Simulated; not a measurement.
# FrCl (CsCl type): how the settings move a single-point run

Question: which choices in the input matter for FrCl (CsCl type)?

Program: an electronic-structure code. Level of theory: reference: DFT PBE, scalar-relativistic, plane waves, PAW. These are calculated values, not measurements.

17 further runs of the same task are left out: 7 that didn't finish, 10 set aside as unsound or not needed.

### Step 1. The structure to begin with

The structure is cubic, space group Pm-3m (No. 221). Conventional cell: a = 4.295 Å, b = 4.295 Å, c = 4.295 Å, α = 90.00°, β = 90.00°, γ = 90.00°. Fr (site symmetry m-3m) has 8 Cl at 3.72 Å as nearest neighbours. Cl (site symmetry m-3m) has 8 Fr at 3.72 Å as nearest neighbours.

As a file:

```cif
data_structure
_symmetry_space_group_name_H-M 'Pm-3m'
_symmetry_Int_Tables_number 221
_cell_length_a 4.2947
_cell_length_b 4.2947
_cell_length_c 4.2947
_cell_angle_alpha 90.000
_cell_angle_beta 90.000
_cell_angle_gamma 90.000
_cell_volume 79.21
loop_
_atom_site_label
_atom_site_type_symbol
_atom_site_symmetry_multiplicity
_atom_site_Wyckoff_symbol
_atom_site_fract_x
_atom_site_fract_y
_atom_site_fract_z
_atom_site_occupancy
Fr1 Fr 1 a 0.00000 0.00000 0.00000 1
Cl1 Cl 1 b 0.50000 0.50000 0.50000 1
```

### Step 2. Reference

The input, input.yaml:

```yaml
crystal:
  lattice:
    - [4.2947184699, 0.0, 0.0]
    - [0.0, 4.2947184699, 0.0]
    - [0.0, 0.0, 4.2947184699]
  atoms:
    - { symbol: Fr, position: [0.0, 0.0, 0.0] }
    - { symbol: Cl, position: [0.5, 0.5, 0.5] }
basis:
  ecutwfc: 600
  ecutrho_ratio: 5
kpoints:
  mp_grid: { grid: [4, 4, 4] }
hamiltonian:
  xc: pbe
scf:
  occupations: { method: gaussian, width: 0.05 }
output:
  forces: true
  stress: true
  eigenvalues: true
```

Launch:

```console
dft run input.yaml --threads 4 --pin off --max-ram 6144MiB --backend cpu --events-out ev --progress --plain --runs-dir out
```

The main lines of its log:

```text
[...]
Basis set: ecut = 600 eV, 2601 PW (Γ), exchange–correlation on 80×80×80 points (8 copies of the dense FFT grid, shifted against one another)
[...]
k-points: 10 of 64
[...]
SCF iter   1: F=—  HF=-15799.170455 eV  |F-HF|=—  |Δ(HF+E_count)|=         —  Δρ=5.46e-2  dr2=4.96e0  ethr=3.10e-3  ⟨swp⟩=6.9  Hψ=997  notcnv=0
preconditioner: auto → Resta (q_TF=auto, 2.266 Å⁻¹)  ε∞=3.1  [insulator: Δε(μ)=2.216 eV  Ē_g=10.897 eV  σ=0.050 eV  W_gap=1.00  n_scr=18 (ndim 8)  ℏωp=15.6 eV  f_vac=0.000  D(μ)=0.00/eV (n_scr^D=0)  ε∞_Penn≈3.1]
SCF iter   2: F=—  HF=-15797.567270 eV  |F-HF|=—  |Δ(HF+E_count)|=    1.60e0  Δρ=1.40e-2  dr2=4.43e-1  ethr=3.10e-3  ⟨swp⟩=3.4  Hψ=441  notcnv=0
[...]
SCF iter   7: F=—  HF=-15797.372356 eV  |F-HF|=—  |Δ(HF+E_count)|=   6.68e-6  Δρ=6.76e-6  dr2=4.20e-8  ethr=3.85e-10  ⟨swp⟩=6.2  Hψ=1094  notcnv=0
SCF iter   8: F=-15797.372356 eV  HF=-15797.372356 eV  |F-HF|=1.27e-9  |Δ(HF+E_count)|=   1.09e-7  Δρ=1.28e-6  dr2=1.06e-9  ethr=1.62e-10  ⟨swp⟩=2.8  Hψ=597  notcnv=0
[...]
SCF converged after 8 iterations
Free energy (F): -15797.372356 eV
[...]
E sigma→0 (E₀):  -15797.372356 eV
Fermi energy:    6.114208 eV
[...]
  P = ⅓ Tr σ = -0.0000 GPa (-0.000 kbar)
[...]
```

Run time: 1.3 s. Hardware: 4 threads of Arm Neoverse N1, shared host; peak memory 0.47 GiB.

### Step 3. Changed: mp_grid.grid [3, 3, 3]

input.yaml: that of step 2 with these lines changed.

```diff
@@ -12,3 +12,3 @@
 kpoints:
-  mp_grid: { grid: [4, 4, 4] }
+  mp_grid: { grid: [3, 3, 3] }
 hamiltonian:
@@ -20,2 +20,5 @@
   stress: true
-  eigenvalues: true
+  write_density: true
+  write_potential: true
+  elf: true
+  volumetric_format: npy
```

Launch:

```console
dft run input.yaml --threads 4 --pin off --max-ram 6144MiB --backend cpu --events-out ev --progress --plain --runs-dir out
```

The program printed, cut to the lines that bear on the results:

```text
Warning: RAYON_NUM_THREADS=4 ignored (pool sized by the plan → 4); use --threads N
[...]
Pseudopotentials: kind: paw
Pseudopotential: Fr, paw, valence charge 19, recommended cutoff 480 eV (normal), Fr.paw
Pseudopotential: Cl, paw, valence charge 7, recommended cutoff 420 eV (normal), Cl.paw
Functional definition: PBE
[...]
Crystal: 2 atoms, lattice volume = 79.214 Å³
Basis set: ecut = 600 eV, 2601 PW (Γ), exchange–correlation on 80×80×80 points (8 copies of the dense FFT grid, shifted against one another)
Bands: 17, of which v1, the nominal top of the filled ones, is band 13 counted from 1 (12 counted from 0)
Symmetry: 48 space group operations
Space group: Pm-3m (ITA 221), of the structure as read, at distance tolerance 4.3e-5 Å
k-points: 4 of 27
[...]
SCF iter   1: F=—  HF=-15799.156200 eV  |F-HF|=—  |Δ(HF+E_count)|=         —  Δρ=5.43e-2  dr2=4.91e0  ethr=3.10e-3  ⟨swp⟩=7.2  Hψ=400  notcnv=0
[...]
SCF iter   8: F=-15797.367930 eV  HF=-15797.367930 eV  |F-HF|=9.42e-10  |Δ(HF+E_count)|=   9.93e-8  Δρ=1.28e-6  dr2=1.04e-9  ethr=1.40e-10  ⟨swp⟩=6.5  Hψ=418  notcnv=0
[...]
SCF converged after 8 iterations
Free energy (F): -15797.367930 eV
[...]
E sigma→0 (E₀):  -15797.367930 eV
Fermi energy:    6.116622 eV
[...]
--- Forces (eV/Å), atoms counted from 1 ---
  atom   1  Fr    -0.00000000     0.00000000    -0.00000000
  atom   2  Cl     0.00000000    -0.00000000     0.00000000
[...]
--- Stress (GPa, compression-positive) ---
        0.032411       0.000000       0.000000
       -0.000000       0.032411       0.000000
        0.000000       0.000000       0.032411
  P = ⅓ Tr σ = 0.0324 GPa (0.324 kbar)
--- Band table (eV) ---
  k-point 0: bands = ["-46.4354", "-46.4354", "-46.4318", "-46.4318", "-46.4318", "-17.4902", "-8.1564", "-0.9805", "-0.9805", "-0.9805", "3.9483", "3.9483", "3.9483", "8.2843", "9.4663", "9.4663", "14.2617"]
[...]
```

Run time: 1 s. Hardware: 4 threads of Arm Neoverse N1, shared host; peak memory 0.43 GiB.

Changing the k-point mesh moves the energy by +2.2 meV/atom. The energy is not variational in the mesh, so the sign tells nothing.

### Step 4. Variant: basis.precision f64, eigensolver.kind davidson, lower_state_search standard, mixing.algorithm anderson, mixing.beta 0.1, mixing.ndim 16

input.yaml: that of step 2 with these lines changed.

```diff
@@ -11,2 +11,3 @@
   ecutrho_ratio: 5
+  precision: f64
 kpoints:
@@ -17,2 +18,5 @@
   occupations: { method: gaussian, width: 0.05 }
+  eigensolver: { kind: davidson }
+  lower_state_search: standard
+  mixing: { algorithm: anderson, beta: 0.1, ndim: 16 }
 output:
@@ -20,2 +24 @@
   stress: true
-  eigenvalues: true
```

Launch:

```console
dft run input.yaml --threads 4 --pin off --max-ram 6144MiB --backend cpu --events-out ev --progress --plain --runs-dir out
```

The program printed, cut to the lines that bear on the results:

```text
Warning: RAYON_NUM_THREADS=4 ignored (pool sized by the plan → 4); use --threads N
[...]
Pseudopotentials: kind: paw
Pseudopotential: Fr, paw, valence charge 19, recommended cutoff 480 eV (normal), Fr.paw
Pseudopotential: Cl, paw, valence charge 7, recommended cutoff 420 eV (normal), Cl.paw
Functional definition: PBE
[...]
Crystal: 2 atoms, lattice volume = 79.214 Å³
Basis set: ecut = 600 eV, 2601 PW (Γ), exchange–correlation on 80×80×80 points (8 copies of the dense FFT grid, shifted against one another)
Bands: 17, of which v1, the nominal top of the filled ones, is band 13 counted from 1 (12 counted from 0)
Symmetry: 48 space group operations
Space group: Pm-3m (ITA 221), of the structure as read, at distance tolerance 4.3e-5 Å
k-points: 10 of 64
[...]
SCF iter   1: F=—  HF=-15799.115088 eV  |F-HF|=—  |Δ(HF+E_count)|=         —  Δρ=5.48e-2  dr2=4.94e0  ethr=1.00e-1  ⟨swp⟩=8.4  Hψ=558  notcnv=0
[...]
SCF iter  15: F=-15797.372356 eV  HF=-15797.372356 eV  |F-HF|=5.63e-8  |Δ(HF+E_count)|=   1.21e-8  Δρ=9.37e-6  dr2=7.94e-8  ethr=4.65e-10  ⟨swp⟩=2.2  Hψ=293  notcnv=0
[...]
SCF converged after 15 iterations
Stability not checked: this state was not tested for a lower state beside it, because the mixer in use, unlike msr1, does not test its closes by its own steps (another_mixer; see scf.mixing.algorithm and scf.lower_state_search)
Free energy (F): -15797.372356 eV
[...]
E sigma→0 (E₀):  -15797.372356 eV
Fermi energy:    6.114106 eV
[...]
--- Forces (eV/Å), atoms counted from 1 ---
  atom   1  Fr    -0.00000000     0.00000000     0.00000000
  atom   2  Cl     0.00000000    -0.00000000     0.00000000
[...]
--- Stress (GPa, compression-positive) ---
        0.000057       0.000000       0.000000
        0.000000       0.000057       0.000000
        0.000000       0.000000       0.000057
  P = ⅓ Tr σ = 0.0001 GPa (0.001 kbar)
```

It took 1.7 s on 4 threads of Arm Neoverse N1, shared host; peak memory 0.46 GiB.

Changing the arithmetic precision, solver, search for lower states and mixing leaves the energy as it was (0.0 meV/atom). Cost: 15 SCF cycles against 8.

### Step 5. Changing settings: starting moments, spin_polarized true

input.yaml: that of step 2 with these lines changed.

```diff
@@ -6,4 +6,4 @@
   atoms:
-    - { symbol: Fr, position: [0.0, 0.0, 0.0] }
-    - { symbol: Cl, position: [0.5, 0.5, 0.5] }
+    - { symbol: Fr, position: [0.0, 0.0, 0.0], spin: 0.2 }
+    - { symbol: Cl, position: [0.5, 0.5, 0.5], spin: 0.2 }
 basis:
@@ -20,2 +20,3 @@
   stress: true
-  eigenvalues: true
+magnetization:
+  spin_polarized: true
```

Launch:

```console
dft run input.yaml --threads 4 --pin off --max-ram 6144MiB --backend cpu --events-out ev --progress --plain --runs-dir out
```

The program printed, cut to the lines that bear on the results:

```text
Warning: RAYON_NUM_THREADS=4 ignored (pool sized by the plan → 4); use --threads N
[...]
Pseudopotentials: kind: paw
Pseudopotential: Fr, paw, valence charge 19, recommended cutoff 480 eV (normal), Fr.paw
Pseudopotential: Cl, paw, valence charge 7, recommended cutoff 420 eV (normal), Cl.paw
Functional definition: PBE
[...]
Crystal: 2 atoms, lattice volume = 79.214 Å³
Basis set: ecut = 600 eV, 2601 PW (Γ), exchange–correlation on 80×80×80 points (8 copies of the dense FFT grid, shifted against one another)
Bands: 18, of which v1, the nominal top of the filled ones, is band 13 counted from 1 (12 counted from 0)
Symmetry: 48 space group operations
Space group: Pm-3m (ITA 221), of the structure as read, at distance tolerance 4.3e-5 Å
Magnetic group: BNS 221.92 (UNI 1594), of the structure as read, at distance tolerance 4.3e-5 Å
k-points: 10 of 64
[...]
Starting moments: Σ|m| = 0.4 μB on 2 of 2 sites
[...]
WARN: the starting moments were not kept: the SCF closed with an absolute magnetisation of 3.4e-6 μB, where they sum to 0.4 μB in size (2 sites). That is at most 0.1 of that sum. Measured as dr2_m measures the in/out step, that magnetisation stands 1.3e-12 eV from none, at or under the [...]
SCF converged after 12 iterations
Magnetization: 0.0000 μB (13.0000 up, 13.0000 down)
Absolute magnetization: 0.0000 μB (∫|ρ↑−ρ↓|, with the PAW one-centre terms)
Spin contamination: 0.0000 ħ² per cell (⟨S²⟩ above its minimum at these occupations)
Per-site moments (μB) at R_I (Å): [(-1.2900055202674996e-7, 1.534225810027199), (-7.89347779960639e-7, 1.534225810027199)]
Free energy (F): -15797.372356 eV
[...]
E sigma→0 (E₀):  -15797.372356 eV
Fermi energy:    6.114198 eV
[...]
--- Forces (eV/Å), atoms counted from 1 ---
  atom   1  Fr    -0.00000000     0.00000000     0.00000000
  atom   2  Cl     0.00000000    -0.00000000     0.00000000
[...]
--- Stress (GPa, compression-positive) ---
       -0.000033      -0.000000       0.000000
        0.000000      -0.000033       0.000000
        0.000000       0.000000      -0.000033
  P = ⅓ Tr σ = -0.0000 GPa (-0.000 kbar)
```

Wall time 2.4 s (4 threads of Arm Neoverse N1, shared host); peak memory 0.49 GiB.

With the changed spin polarisation the energy stays within 0.5 meV/atom: no moment survives, so both runs end on the same non-magnetic state.

### Step 6. All runs together

```
                                                                                                                                       run     ending  energy change  pressure (GPa)  gap (eV)  force (eV/Å)  cycles   time
                                                                                                                                 reference  converged              0             0.0      4.34          0.00       8  1.3 s
                                                                                                                 1: mp_grid.grid [3, 3, 3]  converged  +2.2 meV/atom             0.0      4.34          0.00       8    1 s
2: basis.precision f64, eigensolver.kind davidson, lower_state_search standard, mixing.algorithm anderson, mixing.beta 0.1, mixing.ndim 16  converged   0.0 meV/atom             0.0      4.34          0.00      15  1.7 s
                                                                                                  3: starting moments, spin_polarized true  converged   0.0 meV/atom             0.0      4.34          0.00      12  2.4 s
```

Times don't compare one to one where runs were asked for different outputs or read a saved state (see the inputs); cycles may leave out searches for a lower state.

Residual by cycle in the longest SCF loop of each run; runs are numbered as in the table. The quantity is the density residual dr2, in eV.

```
cycle  reference    run 1    run 2    run 3
    1       4.96     4.91     4.94     4.94
    2      0.443    0.437     2.76     1.45
    4    0.00199  0.00194   0.0596   0.0207
    5     1.0e-4   1.0e-4  0.00774  0.00222
    6     2.6e-6   2.4e-6  0.00496   3.9e-4
    7     4.2e-8   3.6e-8  0.00934   1.1e-4
    9          -        -   1.3e-4   4.6e-7
   10          -        -   1.0e-5   5.9e-8
   11          -        -   9.2e-6   2.1e-9
   12          -        -   5.4e-6  1.7e-10
   14          -        -   1.2e-7        -
   15          -        -   7.9e-8        -
```

Of the converged runs whose energies compare with the reference's, «mp_grid.grid [3, 3, 3]» moves the energy most (+2.2 meV/atom). The gap of the reference lacks spin-orbit coupling, though the cell holds Fr.

The gaps are Kohn-Sham values of a semilocal functional, not quasiparticle or optical gaps. Such gaps usually fall short of the measured ones.
